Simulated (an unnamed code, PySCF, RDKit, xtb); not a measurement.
**Solving CH3BFLiO, step by step**

Given the formula CH3BFLiO and nothing else, which arrangement of the atoms is the most stable in the gas at 298.15 K, and what are its properties?

Plan: many cheap relaxations first (GFN2-xTB), then density-functional screening, relaxation at PBE0-D3(BJ)/def2-SVP, vibrations and a final energy. The numbers are computed, not measured.

7 further runs of the same task are left out: 7 set aside as unsound or not needed.

## (1) Possible bonding patterns

All bonding patterns within simple valence rules are listed by program: one Lewis structure each, at most two rings and one unusual centre or charged pair. O–O, O–halogen and N–halogen bonds and N–N–N chains are not drawn. That gives 15 candidates.

c020 [Li][C@H](F)BO; c066 [Li][B](O)CF; c067 [Li][BH][C@H](O)F; c128 [Li][B](F)CO; c424 [Li][O]CBF; c480 [Li][CH2]OBF; c545 [Li][O]BCF; c563 [Li][BH]OCF; c605 [Li][C@](B)(O)F; c611 [Li][CH2]B(O)F; c686 [Li][O]B(C)F; c762 [Li][C@H](O)BF; c791 [Li][O][C@H](B)F; c886 [Li][C@H](F)OB; c981 [Li][B](F)OC.

Candidates are built by distance geometry, with a force field where one applies, in up to four conformers (letters a to d). 6 starts with atoms placed at random are added, to find patterns that the rules miss.

## (2) Search with GFN2-xTB

All 35 starts are relaxed the same way. One of them, c219 (atoms placed at random), in full:

start.xyz reads:

```xyz
8
c219
C      0.226120     1.484210     1.395200
B      1.718320     0.240590    -0.231670
F      1.635910    -1.609290    -0.294980
Li    -0.889250     0.021140     1.175520
O      0.037270    -0.624270    -0.642960
H     -0.897610     0.397080    -0.561030
H      1.363970     0.840320    -1.144480
H     -0.526060    -1.609790     1.186850
```

Run with:

```
xtb start.xyz --gfn 2 --opt
```

The log of the run (excerpt; [...] marks lines left out):

```text
* xtb version 6.7.1
[...]
          :  # basis functions                  23          :
[...]
          :  # electrons                        24          :
[...]
          :  Hamiltonian                  GFN2-xTB          :
[...]
          :  net charge                          0          :
          :  unpaired electrons                  0          :
[...]
   *** convergence criteria satisfied after 30 iterations ***
[...]
   *** GEOMETRY OPTIMIZATION CONVERGED AFTER 46 ITERATIONS ***
[...]
   *** convergence criteria satisfied after 3 iterations ***
[...]
         ::                     SUMMARY                     ::
         :::::::::::::::::::::::::::::::::::::::::::::::::::::
         :: total energy             -13.949511947533 Eh    ::
         :: gradient norm              0.000605676856 Eh/a0 ::
         :: HOMO-LUMO gap              2.872756811983 eV    ::
         ::.................................................::
         :: SCC energy               -14.026224978843 Eh    ::
         :: -> isotropic ES            0.092568945098 Eh    ::
         :: -> anisotropic ES          0.004839627530 Eh    ::
         :: -> anisotropic XC         -0.004556971707 Eh    ::
         :: -> dispersion             -0.003227505467 Eh    ::
         :: repulsion energy           0.076713031310 Eh    ::
         :: add. restraining           0.000000000000 Eh    ::
         :: total charge               0.000000000000 e     ::
         :::::::::::::::::::::::::::::::::::::::::::::::::::::
[...]
        12        2.0000           -0.3237620              -8.8100 (HOMO)
        13                         -0.2181902              -5.9373 (LUMO)
[...]
          | TOTAL ENERGY              -13.949511947533 Eh   |
          | GRADIENT NORM               0.000605676856 Eh/α |
          | HOMO-LUMO GAP               2.872756811983 eV   |
           -------------------------------------------------
[...]
```

## (3) Distinct minima at GFN2-xTB

35 of the 35 relaxations converged; 8 ended on a minimum already found. 27 distinct structures remain, the lowest 22 here:

| label | start | SMILES after | spin | energy (kcal/mol) | note |
| --- | --- | --- | --- | --- | --- |
| c686a | drawn | [Li][O]B(C)F | singlet | 0.0 |  |
| c480b | drawn | [CH2]1[O]2[Li]3[F][BH]132 ‡ | singlet | 22.5 | bonds changed |
| c545a | drawn | [CH2]1[F][Li]2[O][BH]12 ‡ | singlet | 30.3 | bonds changed |
| c611b | drawn | [F][B]12[CH2][Li]1[OH]2 ‡ | singlet | 42.9 | bonds changed |
| c791a | drawn | [BH2]1[O]2[Li]3[F][CH]132 ‡ | singlet | 49.5 | bonds changed |
| c424b | drawn | [Li][O]CBF | singlet | 50.9 |  |
| c762d | drawn | [Li]1[OH][CH][BH][F]1 ‡ | singlet | 57.2 | bonds changed |
| c981a | drawn | [CH3][O][B]1[Li][F]1 ‡ | singlet | 66.2 | bonds changed |
| c320 | random | [LiH]1[F][CH]2[BH][O]12 ‡ | singlet | 67.1 |  |
| c886a | drawn | [BH2][O]1[Li]2[F][CH]21 ‡ | singlet | 69.6 | bonds changed |
| c762c | drawn | [F][BH]1[Li]2[OH][CH]21 ‡ | singlet | 73.4 | bonds changed |
| c762a | drawn | [OH][CH]1[Li]2[F][BH]21 ‡ | singlet | 74.4 | bonds changed |
| c020a | drawn | [F][CH]1[Li]2[OH][BH]21 ‡ | singlet | 76.4 | bonds changed |
| c020c | drawn | [OH][BH][CH]1[Li][F]1 ‡ | singlet | 79.5 | bonds changed |
| c719 | random | [OH][Li]1[CH2][B]1[F] ‡ | singlet | 83.4 |  |
| c605a | drawn | [BH2][C][O]1[H][Li]1[F] ‡ | singlet | 84.6 | bonds changed |
| c128a | drawn | [F][B]1[Li][OH][CH2]1 ‡ | singlet | 92.0 | bonds changed |
| c066b | drawn | [F][CH2][B]1[Li][OH]1 ‡ | singlet | 94.2 | bonds changed |
| c563b | drawn | [F][CH2][O]1[Li][BH]1 ‡ | singlet | 95.8 | bonds changed |
| c563a | drawn | [F][CH2][O]1[Li][BH]1 ‡ | singlet | 95.9 | bonds changed |
| c066a | drawn | [OH][B]1[Li][F][CH2]1 ‡ | singlet | 96.6 | bonds changed |
| c219 | random | [Li][CH]1[OH][BH]1[F] ‡ | singlet | 104.2 |  |

‡ marks the bonded skeleton alone, with all bonds drawn single: no Lewis structure was assigned that passes a check against the bond lengths.

## (4) Screening with a density functional

A choice of the minima (the low ones first, few conformers of a pattern, up to a cap) and the lowest that fell apart get a single point at r2SCAN-D4/def2-SVP on the tight-binding geometry, and one at HF/STO-3G for comparison. The lowest singlets are also tried as triplets at the same geometry (label ending in t). The first, c686a:

input.yaml reads:

```yaml
basis:
  gaussian:
    orbitals: def2-SVP
crystal:
  periodic: [false, false, false]
  atoms:
    - {symbol: C, position_ang: [0.510208, -0.429309, 1.190470]}
    - {symbol: B, position_ang: [-0.633233, 0.679091, 1.335768]}
    - {symbol: F, position_ang: [-0.535055, 1.746112, 0.477831]}
    - {symbol: Li, position_ang: [-2.899032, 0.921479, 3.061322]}
    - {symbol: O, position_ang: [-1.630139, 0.674606, 2.172126]}
    - {symbol: H, position_ang: [0.565029, -0.786599, 0.165433]}
    - {symbol: H, position_ang: [1.480568, -0.003326, 1.431855]}
    - {symbol: H, position_ang: [0.338543, -1.280325, 1.843404]}
scf:
  lower_state_search: off
hamiltonian:
  xc: r2scan
  dispersion: d4
```

Run with:

```
dft run input.yaml --threads 2 --pin off --max-ram 4350MiB --events-out events.jsonl --progress --plain --runs-dir runs
```

The log of the run (excerpt; [...] marks lines left out):

```text
Warning: RAYON_NUM_THREADS=2 ignored (pool sized by the plan → 2); use --threads N
Functional definition: r2SCAN
  name "r2SCAN"
[...]
913 factors; their error is unknown
[...]
mean field -6726.88504814 eV, -247.2084658725 hartree, gradient 4.6e-6 eV, S^2 0.000000; 0 other end points of the search recorded, 0 dependent functions left out
reference -6726.88507346 eV, -247.2084668030 hartree; 17, 17 occupied and 63, 63 virtual orbitals, 913 factors
Total energy: -6726.91322786 eV, -247.2095014582 hartree
Checks for a lower state left out: stability, starts, cluster_reference, orbital_swaps, neighbouring_geometries, increment
```

It took 1.4 s on 2 threads of Arm Neoverse V1, shared host.

Relative energies in kcal/mol, each column from its lowest structure that stays in one piece:

| label | SMILES | spin | GFN2-xTB | HF/STO-3G | r2SCAN-D4/def2-SVP |
| --- | --- | --- | --- | --- | --- |
| c686a | [Li][O]B(C)F | singlet | 0.0 | 0.0 | 0.0 |
| c611b | [F][B]12[CH2][Li]1[OH]2 ‡ | singlet | 42.9 | 42.1 | 29.6 |
| c480b | [CH2]1[O]2[Li]3[F][BH]132 ‡ | singlet | 22.5 | 33.2 | 47.4 |
| c545a | [CH2]1[F][Li]2[O][BH]12 ‡ | singlet | 30.3 | 23.9 | 48.4 |
| c611bt | [F][B]12[CH2][Li]1[OH]2 ‡ | triplet | – | – | 106.4 |
| c686at | [Li][O]B(C)F | triplet | – | – | 113.4 |
| c480bt | [CH2]1[O]2[Li]3[F][BH]132 ‡ | triplet | – | – | 170.6 |

‡ marks the bonded skeleton alone, with all bonds drawn single: no Lewis structure was assigned that passes a check against the bond lengths.

## (5) Patterns that tight binding lost

Some ordinary bonding patterns rearranged or fell apart under GFN2-xTB. Their starts are relaxed at r2SCAN-D4/def2-SVP instead (label ending in r). The first, c066ar:

input.yaml reads:

```yaml
crystal:
  periodic: [false, false, false]
  atoms:
    - {symbol: C, position_ang: [1.784015, -0.613819, -0.729466]}
    - {symbol: B, position_ang: [1.686680, 1.009144, -0.678204]}
    - {symbol: F, position_ang: [0.526654, -1.103123, -0.980758]}
    - {symbol: Li, position_ang: [-0.191556, 1.934042, -1.026679]}
    - {symbol: O, position_ang: [2.861229, 1.759295, -0.440619]}
    - {symbol: H, position_ang: [3.247992, 1.982350, -1.290197]}
    - {symbol: H, position_ang: [2.520907, -0.896812, -1.530132]}
    - {symbol: H, position_ang: [2.103385, -0.982120, 0.262476]}
basis:
  gaussian:
    orbitals: def2-SVP
relax:
  f_tol: 0.01
scf:
  lower_state_search: "off"
hamiltonian:
  xc: {name: r2SCAN}
  dispersion: d4
```

Run with:

```
dft run input.yaml --threads 2 --pin off --max-ram 4350MiB --events-out events.jsonl --progress --plain --runs-dir runs
```

The log of the run (excerpt; [...] marks lines left out):

```text
Warning: RAYON_NUM_THREADS=2 ignored (pool sized by the plan → 2); use --threads N
[...]
[... 2 set-up lines as earlier in the session ...]
[...]
913 factors; their error is unknown
[...]
mean field -6720.94295935 eV, -246.9900981373 hartree, gradient 2.2e-6 eV, S^2 0.000000; 0 other end points of the search recorded, 0 dependent functions left out
[...]
reference -6720.94298140 eV, -246.9900989478 hartree; 17, 17 occupied and 63, 63 virtual orbitals, 913 factors
[...]
Atom 4 at     3.252587     1.521057    -0.746604 Å, force     0.002510     0.001679    -0.001671 eV/Å
Atom 5 at     3.324711     2.478513    -0.828987 Å, force    -0.001415    -0.000643     0.000224 eV/Å
Atom 6 at     2.200576    -1.054347    -1.534930 Å, force    -0.000916     0.000055     0.000406 eV/Å
Atom 7 at     2.001702    -0.886519     0.249600 Å, force    -0.002330    -0.000076    -0.000799 eV/Å
Dipole moment:    -0.507438     0.028370    -0.059721 e Å
Checks for a lower state left out: stability, starts, cluster_reference, orbital_swaps, neighbouring_geometries, increment
```

Run time: 35 s. Hardware: 2 threads of Arm Neoverse V1, shared host.

Energies at r2SCAN-D4/def2-SVP after that relaxation, from the lowest structure of the screen (which was not relaxed at this level):

| label | SMILES | spin | energy (kcal/mol) |
| --- | --- | --- | --- |
| c066ar | [OH][B]1[Li][F][CH2]1 ‡ | singlet | 107.1 |
| c067ar | [BH][CH]1[O]2[H][Li]12[F] ‡ | singlet | 122.0 |
| c128ar | [Li][B](F)CO | singlet | 120.4 |
| c480ar | [F][B]123[H][Li]1[CH2]2[O]3 ‡ | singlet | 64.9 |

‡ marks the bonded skeleton alone, with all bonds drawn single: no Lewis structure was assigned that passes a check against the bond lengths.

## (6) Third filter: density-functional geometries

3 candidates are relaxed at PBE0-D3(BJ)/def2-SVP (chosen among the lowest in one piece). The first, c686a:

input.yaml reads:

```yaml
crystal:
  periodic: [false, false, false]
  atoms:
    - {symbol: C, position_ang: [0.510208, -0.429309, 1.190470]}
    - {symbol: B, position_ang: [-0.633233, 0.679091, 1.335768]}
    - {symbol: F, position_ang: [-0.535055, 1.746112, 0.477831]}
    - {symbol: Li, position_ang: [-2.899032, 0.921479, 3.061322]}
    - {symbol: O, position_ang: [-1.630139, 0.674606, 2.172126]}
    - {symbol: H, position_ang: [0.565029, -0.786599, 0.165433]}
    - {symbol: H, position_ang: [1.480568, -0.003326, 1.431855]}
    - {symbol: H, position_ang: [0.338543, -1.280325, 1.843404]}
basis:
  gaussian:
    orbitals: def2-SVP
hamiltonian:
  xc: pbe0
  dispersion: d3bj
scf:
  lower_state_search: off
relax:
  f_tol: 0.003
```

Run with:

```
dft run input.yaml --threads 2 --pin off --max-ram 4350MiB --events-out events.jsonl --progress --plain --runs-dir runs
```

The log of the run (excerpt; [...] marks lines left out):

```text
Warning: RAYON_NUM_THREADS=2 ignored (pool sized by the plan → 2); use --threads N
[...]
Functional definition: PBE0
  name "PBE0"
[...]
912 factors; integrals over basis functions are off by at most 3.7e-4 eV
[...]
mean field -6722.81167799 eV, -247.0587722806 hartree, gradient 1.7e-6 eV, S^2 0.000000; 0 other end points of the search recorded, 0 dependent functions left out
[...]
Atom 4 at    -1.638015     0.699948     2.148770 Å, force     0.001913    -0.000549    -0.002680 eV/Å
Atom 5 at     0.523897    -0.820983     0.169783 Å, force    -0.000265    -0.000284    -0.000652 eV/Å
Atom 6 at     1.494627     0.002154     1.385128 Å, force     0.000205     0.000434     0.000039 eV/Å
Atom 7 at     0.331374    -1.255751     1.892476 Å, force     0.000133    -0.001519     0.000750 eV/Å
Dipole moment:    -1.132953    -0.093584     0.975867 e Å
Checks for a lower state left out: stability, starts, cluster_reference, orbital_swaps, neighbouring_geometries, increment
```

Wall time 22 s (2 threads of Arm Neoverse V1, shared host).

Energy change by step (eV): 0.0000, -0.0384, -0.0452, -0.0477, -0.0480, -0.0481, -0.0481, -0.0482, -0.0482, -0.0482, -0.0481, -0.0482.

After the run. Bond lengths: C1–B2 1.588 Å, B2–F3 1.366 Å, B2–O5 1.316 Å, Li4–O5 1.616 Å, C1–H6 1.103 Å, C1–H7 1.103 Å, C1–H8 1.099 Å. Angles: C1–B2–F3 114.7°, C1–B2–O5 125.9°, F3–B2–O5 119.4°, B2–O5–Li4 173.8°, B2–C1–H6 110.5°, B2–C1–H7 110.4°, B2–C1–H8 112.9°, H6–C1–H7 105.8°, H6–C1–H8 108.5°, H7–C1–H8 108.5°.

## (7) Ranking at PBE0-D3(BJ)/def2-SVP

| label | spin | r2SCAN-D4/def2-SVP (kcal/mol) | PBE0-D3(BJ)/def2-SVP, relaxed (kcal/mol) | time |
| --- | --- | --- | --- | --- |
| c686a | singlet | 0.0 | 0.0 | 22 s |
| c611b | singlet | 29.6 | 29.2 | 20 s |
| c480b | singlet | 47.4 | 44.8 | 19 s |

c686a: Bond lengths: C1–B2 1.588 Å, B2–F3 1.366 Å, B2–O5 1.316 Å, Li4–O5 1.616 Å, C1–H6 1.103 Å, C1–H7 1.103 Å, C1–H8 1.099 Å. Angles: C1–B2–F3 114.7°, C1–B2–O5 125.9°, F3–B2–O5 119.4°, B2–O5–Li4 173.8°, B2–C1–H6 110.5°, B2–C1–H7 110.4°, B2–C1–H8 112.9°, H6–C1–H7 105.8°, H6–C1–H8 108.5°, H7–C1–H8 108.5°.

c611b: Bond lengths: C1–B2 1.473 Å, B2–F3 1.353 Å, C1–Li4 2.033 Å, B2–Li4 2.156 Å, B2–O5 1.444 Å, Li4–O5 1.858 Å, C1–H6 1.092 Å, C1–H7 1.104 Å, O5–H8 0.962 Å. Some angles: C1–B2–F3 130.0°, C1–B2–Li4 65.0°, C1–B2–O5 115.7°, F3–B2–Li4 141.1°, F3–B2–O5 113.1°, Li4–B2–O5 58.2°, B2–C1–Li4 74.0°, C1–Li4–B2 41.0°, C1–Li4–O5 78.7°, B2–Li4–O5 41.3°.

c480b: Bond lengths: C1–B2 1.543 Å, B2–F3 1.484 Å, B2–Li4 2.233 Å, F3–Li4 1.782 Å, C1–O5 1.463 Å, B2–O5 1.491 Å, Li4–O5 1.795 Å, C1–H6 1.101 Å, C1–H7 1.097 Å, B2–H8 1.209 Å. Some angles: C1–B2–F3 115.8°, C1–B2–Li4 91.2°, C1–B2–O5 57.6°, F3–B2–Li4 52.7°, F3–B2–O5 105.2°, Li4–B2–O5 53.2°, B2–C1–O5 59.4°, B2–F3–Li4 85.8°, B2–Li4–F3 41.5°, B2–Li4–O5 41.7°.

## (8) Harmonic analysis of the finalists

The lowest few in one piece go on as finalists. Harmonic vibrations at PBE0-D3(BJ)/def2-SVP test each finalist and give the zero-point energy and the thermal terms. The first, c686a:

input.yaml reads:

```yaml
crystal:
  periodic: [false, false, false]
  atoms:
    - symbol: C
      position_ang: [0.493003, -0.420001, 1.196929]
    - symbol: B
      position_ang: [-0.616661, 0.709054, 1.319602]
    - symbol: F
      position_ang: [-0.452626, 1.764191, 0.467726]
    - symbol: Li
      position_ang: [-2.938711, 0.843118, 3.097795]
    - symbol: O
      position_ang: [-1.638015, 0.699948, 2.148770]
    - symbol: H
      position_ang: [0.523897, -0.820983, 0.169783]
    - symbol: H
      position_ang: [1.494627, 0.002154, 1.385128]
    - symbol: H
      position_ang: [0.331374, -1.255751, 1.892476]
basis:
  gaussian: {orbitals: def2-SVP}
hamiltonian: {xc: {name: PBE0}, dispersion: d3bj}
phonons: {}
scf: {lower_state_search: off}
```

Run with:

```
dft run input.yaml --threads 2 --pin off --max-ram 4350MiB --events-out events.jsonl --progress --plain --runs-dir runs
```

The log of the run (excerpt; [...] marks lines left out):

```text
Warning: RAYON_NUM_THREADS=2 ignored (pool sized by the plan → 2); use --threads N
[... 2 set-up lines as earlier in the session ...]
[...]
910 factors; integrals over basis functions are off by at most 4.0e-4 eV
[...]
mean field -6722.86015290 eV, -247.0605537007 hartree, gradient 1.6e-6 eV, S^2 0.000000; 0 other end points of the search recorded, 0 dependent functions left out
[...]
Atom 6 at     1.494627     0.002154     1.385128 Å, force     0.000147     0.000459     0.000055 eV/Å
Atom 7 at     0.331374    -1.255751     1.892476 Å, force     0.000122    -0.001514     0.000751 eV/Å
Dipole moment:    -1.132952    -0.093583     0.975866 e Å
Vibrations: 71.97 94.70 125.35 328.35 493.93 506.89 686.00 846.70 904.48 974.21 1199.39 1319.25 1427.83 1440.90 1556.02 3050.43 3132.12 3165.27 cm⁻¹, zero-point energy 1.321905 eV
Checks for a lower state left out: stability, starts, cluster_reference, orbital_swaps, neighbouring_geometries, increment
```

Run time: 56 s. Hardware: 2 threads of Arm Neoverse V1, shared host.

## (9) Thermal terms of the finalists

At 298.15 K and 1 atm, ideal gas, rigid rotor and harmonic oscillator:

| label | SMILES | spin | point group | lowest mode (cm⁻¹) | zero-point (kcal/mol) | G − E (kcal/mol) |
| --- | --- | --- | --- | --- | --- | --- |
| c686a | [Li][O]B(C)F | singlet | Cs | 72 | 30.5 | 11.7 |
| c611b | [F][B]12[CH2][Li]1[OH]2 ‡ | singlet | C1 | 193 | 30.5 | 12.7 |
| c480b | [CH2]1[O]2[Li]3[F][BH]132 ‡ | singlet | C1 | 165 | 30.4 | 12.9 |

Chiral structures get −RT ln 2 for their mirror image.

‡ marks the bonded skeleton alone, with all bonds drawn single: no Lewis structure was assigned that passes a check against the bond lengths.

## (10) Energies at the top level

Each finalist gets a single point at CCSD(T)/def2-TZVP.

c686a, CCSD(T)/def2-TZVP:

input.yaml reads:

```yaml
crystal:
  periodic: [false, false, false]
  atoms:
    - {symbol: C, position_ang: [0.493003, -0.420001, 1.196929]}
    - {symbol: B, position_ang: [-0.616661, 0.709054, 1.319602]}
    - {symbol: F, position_ang: [-0.452626, 1.764191, 0.467726]}
    - {symbol: Li, position_ang: [-2.938711, 0.843118, 3.097795]}
    - {symbol: O, position_ang: [-1.638015, 0.699948, 2.148770]}
    - {symbol: H, position_ang: [0.523897, -0.820983, 0.169783]}
    - {symbol: H, position_ang: [1.494627, 0.002154, 1.385128]}
    - {symbol: H, position_ang: [0.331374, -1.255751, 1.892476]}
basis:
  gaussian:
    orbitals: def2-TZVP
correlation:
  method: ccsd_t
  frozen_orbitals: {H: 0, B: 1, C: 1, Li: 0, F: 1, O: 1}
```

Run with:

```
dft run input.yaml --threads 2 --pin off --max-ram 4350MiB --events-out events.jsonl --progress --plain --runs-dir runs
```

The log of the run (excerpt; [...] marks lines left out):

```text
Warning: RAYON_NUM_THREADS=2 ignored (pool sized by the plan → 2); use --threads N
Functional definition: HF
  name "HF"
[...]
1108 factors; integrals over basis functions are off by at most 1.2e-3 eV
[...]
mean field -6703.01710549 eV, -246.3313351586 hartree, gradient 8.2e-7 eV, S^2 0.000000; 0 other end points of the search recorded, 0 dependent functions left out
4 core orbitals not correlated: weight in the atoms' cores, before any rotation towards them, 1.000 or more for the frozen orbitals, at most 0.000 for the correlated occupied ones
reference -6703.01710549 eV, -246.3313351586 hartree; 13, 13 occupied and 139, 139 virtual orbitals, 1108 factors
second order -21.54339265 eV of doubles, -0.00000000 eV of singles
cycle   1  -21.58997062 eV  change   -4.7e-2 eV  update   9.8e-2
[...]
cycle   9  -22.13806493 eV  change   -3.8e-7 eV  update   2.7e-5
perturbative correction -0.73100655 eV, -0.0268639954 hartree
Total energy: -6725.88617697 eV, -247.1717580344 hartree
```

Wall time 42 s (2 threads of Arm Neoverse V1, shared host); peak memory 1.3 GiB.

## (11) c611b at CCSD(T)/def2-TZVP

input.yaml reads:

```yaml
basis:
  gaussian: {orbitals: def2-TZVP}
crystal:
  periodic: [false, false, false]
  atoms:
    - {symbol: C, position_ang: [2.351173, 1.119775, -0.159122]}
    - {symbol: B, position_ang: [2.115738, 0.176165, -1.265326]}
    - {symbol: F, position_ang: [2.686171, 0.112525, -2.490180]}
    - {symbol: Li, position_ang: [0.334971, 0.885014, -0.278018]}
    - {symbol: O, position_ang: [0.932810, -0.643284, -1.148335]}
    - {symbol: H, position_ang: [3.136815, 1.877493, -0.203217]}
    - {symbol: H, position_ang: [2.141512, 0.785188, 0.871765]}
    - {symbol: H, position_ang: [0.816547, -1.244610, -1.890103]}
correlation: {method: ccsd_t, frozen_orbitals: {H: 0, B: 1, C: 1, Li: 0, F: 1, O: 1}}
```

Run with:

```
dft run input.yaml --threads 2 --pin off --max-ram 4350MiB --events-out events.jsonl --progress --plain --runs-dir runs
```

The log of the run (excerpt; [...] marks lines left out):

```text
Warning: RAYON_NUM_THREADS=2 ignored (pool sized by the plan → 2); use --threads N
[... 2 set-up lines as earlier in the session ...]
[...]
1111 factors; integrals over basis functions are off by at most 1.1e-3 eV
[...]
mean field -6701.52817726 eV, -246.2766180553 hartree, gradient 5.4e-6 eV, S^2 0.000000; 0 other end points of the search recorded, 0 dependent functions left out
4 core orbitals not correlated: weight in the atoms' cores, before any rotation towards them, 1.000 or more for the frozen orbitals, at most 0.000 for the correlated occupied ones
reference -6701.52817726 eV, -246.2766180553 hartree; 13, 13 occupied and 139, 139 virtual orbitals, 1111 factors
second order -21.69866393 eV of doubles, -0.00000000 eV of singles
cycle   1  -21.75826838 eV  change   -6.0e-2 eV  update   9.0e-2
[...]
cycle  10  -22.27872769 eV  change   -1.7e-5 eV  update   1.6e-5
perturbative correction -0.75811443 eV, -0.0278601914 hartree
Total energy: -6724.56501938 eV, -247.1232063882 hartree
```

Run time: 43 s. Hardware: 2 threads of Arm Neoverse V1, shared host; peak memory 1.3 GiB.

(Continued in part 2 of 2.)
